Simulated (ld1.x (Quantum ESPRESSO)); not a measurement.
# Nd: related potentials compared, part 2 of 2

One potential is built and tested. Then a few of its settings are changed, to learn what that costs or gains.

ld1.x (Quantum ESPRESSO) 7.5; first potential PBE, scalar-relativistic. Step numbers count through all parts.

## (5) Plane-wave convergence, by spherical Bessel functions

This step uses the generator's waves and projectors in a separate script. Basis: spherical Bessel functions vanishing at 20 bohr, q² up to the cutoff; potential fixed at the reference.

All-electron valence levels (Ry): 5s -3.1827, 6s -0.4245, 5p -1.8320, 6p -0.2320, 5d -0.3303, 4f -0.3349. The lowest levels of each channel (Ry) by cutoff; the last column sums, over occupied levels, occupation times the distance from the level at 400 Ry. A positive value at high cutoff is not a bound level.

| cutoff (Ry) | s #1 | s #2 | p #1 | p #2 | d #1 | f #1 | Σ f·Δε (mRy) |
| --- | --- | --- | --- | --- | --- | --- | --- |
| 8 | -3.1796 | -0.4146 | -1.7738 | -0.2272 | -0.3175 | 0.0082 | 1727.7 |
| 15 | -3.1814 | -0.4238 | -1.7925 | -0.2296 | -0.3286 | 0.0080 | 1597.0 |
| 21 | -3.1815 | -0.4243 | -1.8132 | -0.2309 | -0.3287 | 0.0079 | 1471.8 |
| 35 | -3.1816 | -0.4244 | -1.8286 | -0.2317 | -0.3288 | 0.0073 | 1376.7 |
| 50 | -3.1816 | -0.4244 | -1.8294 | -0.2319 | -0.3288 | -0.0265 | 1236.4 |
| 60 | -3.1816 | -0.4244 | -1.8300 | -0.2319 | -0.3288 | -0.1664 | 673.5 |
| 90 | -3.1816 | -0.4244 | -1.8302 | -0.2320 | -0.3288 | -0.3223 | 48.7 |
| 110 | -3.1816 | -0.4244 | -1.8302 | -0.2320 | -0.3288 | -0.3326 | 7.3 |
| 120 | -3.1816 | -0.4244 | -1.8302 | -0.2320 | -0.3288 | -0.3327 | 7.0 |
| 160 | -3.1816 | -0.4244 | -1.8302 | -0.2320 | -0.3288 | -0.3341 | 1.4 |
| 180 | -3.1816 | -0.4244 | -1.8302 | -0.2320 | -0.3288 | -0.3342 | 0.8 |
| 230 | -3.1816 | -0.4244 | -1.8302 | -0.2320 | -0.3288 | -0.3343 | 0.4 |
| 400 | -3.1816 | -0.4244 | -1.8302 | -0.2320 | -0.3288 | -0.3344 | 0.0 |

The sum stays within 10 mRy from 110 Ry and within 1 mRy from 180 Ry. The sum leaves out empty levels, which can need more. Ghost test: no level below the all-electron spectrum of its channel (s, p, d, f tested).

## (6) Changed: type TM; waves now 5s (bound): rc 2.45 bohr; 5p (bound): rc 1.80 bohr; 4f (bound): rc …

In full, the change is: type TM; waves now 5s (bound): rc 2.45 bohr; 5p (bound): rc 1.80 bohr; 4f (bound): rc 1.15 bohr; 5d (bound, empty): rc 2.65 bohr; local potential the d channel; core correction none (was Bessel-smoothed model core inside 0.75 bohr).

Contents of Nd.in:

```
 &input
   title='Nd', zed=60., rel=1, dft='PBE', iswitch=3,
   config='[Xe] 4f4 5d0 6s1.5 6p0',
   nld=4, rlderiv=2.90, eminld=-5.0, emaxld=5.0, deld=0.02
 /
 &inputp
   pseudotype=2, tm=.true., lloc=2,
   nlcc=.false.,
   file_pseudopw='Nd.UPF', file_wfcaegen='ae.wfc', file_wfcncgen='nc.wfc', file_beta='beta', file_chi='chi'
 /
4
5S  1  0   2.00   0.00  2.45  2.45  0.0
5P  2  1   6.00   0.00  1.80  1.80  0.0
4F  4  3   4.00   0.00  1.15  1.15  0.0
5D  3  2   0.00   0.00  2.65  2.65  0.0
 &test
   configts(1)='4f4 5s2 5p6 5d0 6s1.5 6p0'
 /
```

Command:

```sh
$ ld1.x < Nd.in > Nd.out
```

The output, Nd.out (without the banner and most projector matrices):

```text
     Program LD1 v.7.5
     [... all-electron run as in step 2 ...]


     --------------------- Generating NC pseudopotential ---------------------

      Generating local pot.: lloc=2, matching radius rcloc =   2.6500

      Wfc   5S  rcut= 2.474  Using Troullier-Martins method

      Wfc   5P  rcut= 1.787  Using Troullier-Martins method

      Wfc   4F  rcut= 1.140  Using Troullier-Martins method

     ------------------- End of pseudopotential generation -------------------

     [... all-electron run as in step 2 ...]


     Computing logarithmic derivative in   2.89193
     Computing logarithmic derivative in   2.89193
     Computing the partial wave expansion
     R is outside the sphere for l=    0 j= 0.00
     R is outside the sphere for l=    1 j= 0.00
       no projector for channel:   2
     R is outside the sphere for l=    3 j= 0.00

     ---------------------- Testing the pseudopotential ----------------------

     Nd
     scalar relativistic calculation

     atomic number is 60.00   valence charge is 14.00
     dft =PBE   lsd =0 sic =0 latt =0  beta=0.20 tr2=1.0E-14
     mesh =1257 r(mesh) = 100.04854 xmin = -7.00 dx = 0.01250

     n l     nl             e AE (Ry)        e PS (Ry)    De AE-PS (Ry)
     4 3     4F   1( 4.00)       -0.33488       -0.33481       -0.00007
     1 0     5S   1( 2.00)       -3.18268       -3.18268       -0.00000
     2 1     5P   1( 6.00)       -1.83202       -1.83204        0.00001
     3 2     5D   1( 0.00)       -0.33034       -0.33034       -0.00000
     2 0     6S   1( 1.50)       -0.42454       -0.39614       -0.02840  !
     3 1     6P   1( 0.00)       -0.23197       -0.24001        0.00803  !

     eps = 7.3E-15  iter = 14

     Etot =  -19247.806210 Ry,   -9623.903105 Ha, -261879.744587 eV
     Etotps =  -112.729507 Ry,     -56.364754 Ha,   -1533.763085 eV

     Ekin =     107.372543 Ry,      53.686271 Ha,    1460.877865 eV
     Encl =    -228.804834 Ry,    -114.402417 Ha,   -3113.048350 eV
     Ehrt =      97.504379 Ry,      48.752190 Ha,    1326.614663 eV
     Ecxc =     -13.571639 Ry,      -6.785819 Ha,    -184.651555 eV
     Epseu=     -75.229957 Ry,     -37.614978 Ha,   -1023.555708 eV

     ---------------------- End of pseudopotential test ----------------------
```

Run time: 2.5 s. Hardware: 1 thread, shared host. (Generation and the later configuration tests together.)

The test run was repeated on this file; only its results are given.

The tests as a table, with energies relative to 4f4 5s2 5p6 5d0 6s1.5 6p0. A star marks tests that logged a warning.

```csv
valence configuration,charge,ΔE all-electron (eV),error AE − PS (meV)
4f4 5s2 5p6 5d0 6s2 6p0,0,-2.311,-164
4f4 5s2 5p6 5d0 6s1 6p0,+1,3.487,+223
4f4 5s2 5p6 5d0 6s0 6p0,+2,14.273,+900
4f2 5s2 5p6 5d0 6s0 6p0 *,+4,76.839,+2634
4f4 5s1 5p6 5d0 6s2 6p0,+1,43.392,-432
4f4 5s2 5p6 5d0.5 6s1.5 6p0,0,-1.486,+0.1
4f3 5s2 5p6 5d0 6s2 6p0,+1,5.874,-320
```

Against the first potential, the loose cutoff goes from 110 Ry to 230 Ry, the largest test error goes from -242 to +2634 meV, there is no bound ghost and the phase difference near zero goes from 0.01 to 1.18 rad.

## (7) Changed: type TM; waves now 5s (bound): rc 2.45 bohr; 5p (bound): rc 1.92 bohr; 4f (bound): rc …

In full, the change is: type TM; waves now 5s (bound): rc 2.45 bohr; 5p (bound): rc 1.92 bohr; 4f (bound): rc 1.15 bohr; 5d (bound, empty): rc 2.65 bohr; local potential the d channel.

Nd.in, as its differences from that of step 6:

```diff
@@ -7,3 +7,3 @@
    pseudotype=2, tm=.true., lloc=2,
-   nlcc=.false.,
+   nlcc=.true., new_core_ps=.true., rcore=0.75,
    file_pseudopw='Nd.UPF', file_wfcaegen='ae.wfc', file_wfcncgen='nc.wfc', file_beta='beta', file_chi='chi'
@@ -12,3 +12,3 @@
 5S  1  0   2.00   0.00  2.45  2.45  0.0
-5P  2  1   6.00   0.00  1.80  1.80  0.0
+5P  2  1   6.00   0.00  1.92  1.92  0.0
 4F  4  3   4.00   0.00  1.15  1.15  0.0
```

Command:

```sh
$ ld1.x < Nd.in > Nd.out
```

Output in Nd.out (without the banner and most projector matrices):

```text
     Program LD1 v.7.5
     [... all-electron run as in step 2 ...]


     --------------------- Generating NC pseudopotential ---------------------

      Generating local pot.: lloc=2, matching radius rcloc =   2.6500

      Computing core charge for nlcc:

       r > 0.75 : true rho core
      Core charge pseudized with two Bessel functions
      Integrated core pseudo-charge :  27.80

      Wfc   5S  rcut= 2.474  Using Troullier-Martins method

      Wfc   5P  rcut= 1.926  Using Troullier-Martins method

      Wfc   4F  rcut= 1.140  Using Troullier-Martins method

     ------------------- End of pseudopotential generation -------------------

     [... all-electron run as in step 2 ...]


     Computing logarithmic derivative in   2.89193
     Computing logarithmic derivative in   2.89193
     Computing the partial wave expansion
     R is outside the sphere for l=    0 j= 0.00
     R is outside the sphere for l=    1 j= 0.00
       no projector for channel:   2
     R is outside the sphere for l=    3 j= 0.00

     ---------------------- Testing the pseudopotential ----------------------

     Nd
     scalar relativistic calculation

     atomic number is 60.00   valence charge is 14.00
     dft =PBE   lsd =0 sic =0 latt =0  beta=0.20 tr2=1.0E-14
     mesh =1257 r(mesh) = 100.04854 xmin = -7.00 dx = 0.01250

     n l     nl             e AE (Ry)        e PS (Ry)    De AE-PS (Ry)
     4 3     4F   1( 4.00)       -0.33488       -0.33481       -0.00007
     1 0     5S   1( 2.00)       -3.18268       -3.18268       -0.00000
     2 1     5P   1( 6.00)       -1.83202       -1.83203        0.00001
     3 2     5D   1( 0.00)       -0.33034       -0.33034       -0.00000
     2 0     6S   1( 1.50)       -0.42454       -0.39614       -0.02840  !
     3 1     6P   1( 0.00)       -0.23197       -0.23998        0.00801  !

     eps = 6.4E-15  iter = 18

     Etot =  -19247.806210 Ry,   -9623.903105 Ha, -261879.744587 eV
     Etotps =  -204.011033 Ry,    -102.005516 Ha,   -2775.711505 eV

     Ekin =     107.291042 Ry,      53.645521 Ha,    1459.768992 eV
     Encl =    -223.038495 Ry,    -111.519247 Ha,   -3034.593311 eV
     Ehrt =      97.612043 Ry,      48.806022 Ha,    1328.079508 eV
     Ecxc =    -110.761840 Ry,     -55.380920 Ha,   -1506.991606 eV
     (Ecc =     -89.575898 Ry,     -44.787949 Ha,   -1218.742179 eV)
     Epseu=     -75.113783 Ry,     -37.556892 Ha,   -1021.975087 eV

     ---------------------- End of pseudopotential test ----------------------
```

Run time: 2.5 s. Hardware: 1 thread, shared host. (Generation and the later configuration tests together.)

The new file went through the configuration test as well (its log is not shown).

5 tests gave no usable energy difference (4f4 5s2 5p6 5d0 6s2 6p0; 4f2 5s2 5p6 5d0 6s0 6p0; 4f4 5s1 5p6 5d0 6s2 6p0; 4f4 5s2 5p6 5d0.5 6s1.5 6p0; others).

Excitation and ionisation energies from 4f4 5s2 5p6 5d0 6s1.5 6p0, with the error of the potential.

| valence configuration | charge | ΔE all-electron (eV) | error AE − PS (meV) |
| --- | --- | --- | --- |
| 4f4 5s2 5p6 5d0 6s1 6p0 | +1 | 3.487 | +191 |
| 4f4 5s2 5p6 5d0 6s0 6p0 | +2 | 14.273 | +589 |

With this change the loose cutoff goes from 110 Ry to 230 Ry, the largest error in the tests that it solved is +589 meV (4f4 5s2 5p6 5d0 6s0 6p0), there is no bound ghost and the phase difference near zero goes from 0.01 to 1.10 rad.

## (8) Results

What follows sums up all 2 parts.

Cutoffs, loose and tight: the cutoffs (Ry, on a coarse ladder) from which the occupation-weighted sum of valence levels, in a spherical-Bessel basis at the reference potential, stays within 10 and 1 mRy of its value at 400 Ry; empty and scattering waves don't count. The number of plane waves in a given cell goes as the cutoff to the power 3/2; it is given for the loose cutoff, relative to the first potential. Test errors are all-electron less pseudo. The phase difference is the largest within 1 Ry of zero, over the channels with partial waves. A dash means not determined.

| change | outcome | cutoff, loose | cutoff, tight | plane waves, relative | bound ghosts | largest test error (meV) | phase difference near zero (rad) | lowest overlap eigenvalue (Bessel basis) |
| --- | --- | --- | --- | --- | --- | --- | --- | --- |
| first potential | generated | 110 Ry | 180 Ry | 1.00 | none | -242 | 0.013 | 0.065 |
| type TM; waves now 5s (bound): rc 2.45 bohr; 5p (bound): rc 1.80 bohr; 4f (bound): rc 1.15 bohr; 5d (bound, empty): rc 2.65 bohr; local potential the d channel; core correction none (was Bessel-smoothed model core inside 0.75 bohr) | generated | 230 Ry | 300 Ry | 3.02 | none | +2634 | 1.183 | – |
| type TM; waves now 5s (bound): rc 2.45 bohr; 5p (bound): rc 1.92 bohr; 4f (bound): rc 1.15 bohr; 5d (bound, empty): rc 2.65 bohr; local potential the d channel | generated | 230 Ry | 300 Ry | 3.02 | none | +589 (5 tests unsolved) | 1.098 | – |

In words: The softest is the first potential, at 110 Ry; the highest cutoff read, 230 Ry, costs 3.0 times the plane waves. Among those with the same tests, the first potential has the smallest worst error, -242 meV.

The first potential by itself. By total energies transferability is poor: the largest error is 242 meV on 76.8 eV, for 4f2 5s2 5p6 5d0 6s0 6p0. That test lies far up in energy; among those under 40 eV, nearer to bonding, the largest error is 15 meV. The potential is hard: the looser tolerance needs 110 Ry. The slowest occupied level is 4f: taken alone it needs 160 Ry to come within 1 mRy, against 50 Ry for 5p. No bound ghost shows below the valence levels.
